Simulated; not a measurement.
# LiFeAs: the cost of one run

Program: an electronic-structure code. Level of theory: DFT PBE, scalar-relativistic, plane waves, PAW. These are calculated values, not measurements.

These runs use a low cutoff (300 eV) and a coarse mesh on purpose, to show what cheap settings give: their numbers aren't properties of the material.

## Step 1: The structure to begin with

Symmetry: P4/nmm, No. 129, tetragonal system. Conventional cell: a = 3.672 Å, b = 3.672 Å, c = 6.503 Å, α = 90.00°, β = 90.00°, γ = 90.00°. Li (site symmetry 4mm) has 5 As at 2.67 to 2.69 Å and 4 Fe at 2.89 Å as nearest neighbours. Around Fe (site symmetry -4m2) lie 4 As at 2.43 Å and 4 Fe at 2.60 Å. As (site symmetry 4mm) has 4 Fe at 2.43 Å and 5 Li at 2.67 to 2.69 Å as nearest neighbours.

Coordinates:

```xyz
6
Lattice="3.6716 0.0000 0.0000 0.0000 3.6716 0.0000 0.0000 0.0000 6.5030" Properties=species:S:1:pos:R:3 pbc="T T T"
Li    1.8358    0.0000    4.2773
Li    0.0000    1.8358    2.2257
Fe    0.0000    0.0000    0.0000
Fe    1.8358    1.8358    0.0000
As    1.8358    0.0000    1.5919
As    0.0000    1.8358    4.9111
```

This cell comes from an earlier session at PBE: 14.611 Å³/atom at 0.01 GPa, on a 4×4×4 mesh.

Volume factors to run: 0.980, 1.020, 0.960, 1.040.

## Step 2: At 0.980 of the relaxed volume

Input file input.yaml:

```yaml
crystal:
  lattice:
    - [3.6469371718, 0.0, 0.0]
    - [0.0, 3.6469371718, 0.0]
    - [0.0, 0.0, 6.4593071252]
  atoms:
    - { symbol: Li, position: [0.5, 0.0, 0.6577404259] }
    - { symbol: Li, position: [0.0, 0.5, 0.3422595741] }
    - { symbol: Fe, position: [0.0, 0.0, 0.0], spin: 1.96 }
    - { symbol: Fe, position: [0.5, 0.5, 0.0], spin: 1.96 }
    - { symbol: As, position: [0.5, 0.0, 0.2447958666] }
    - { symbol: As, position: [0.0, 0.5, 0.7552041334] }
basis:
  ecutwfc: 300
  ecutrho_ratio: 4
kpoints:
  mp_grid: { grid: [4, 4, 4] }
hamiltonian:
  xc: pbe
scf:
  occupations: { method: gaussian, width: 0.05 }
output:
  forces: true
  stress: true
  eigenvalues: true
  populations: true
magnetization:
  spin_polarized: true
relax:
  f_tol: 0.01
  max_steps: 40
  cell: { stress_tol: 0.1, fix: [volume] }
```

Started as:

```console
$ dft run input.yaml --threads 2 --pin off --max-ram 5120MiB --backend cpu --events-out ev --progress --plain --runs-dir out
```

What time and memory should one allow on 2 threads of Arm Neoverse V2, shared host?

About 25 s, with a peak of 0.41 GiB.
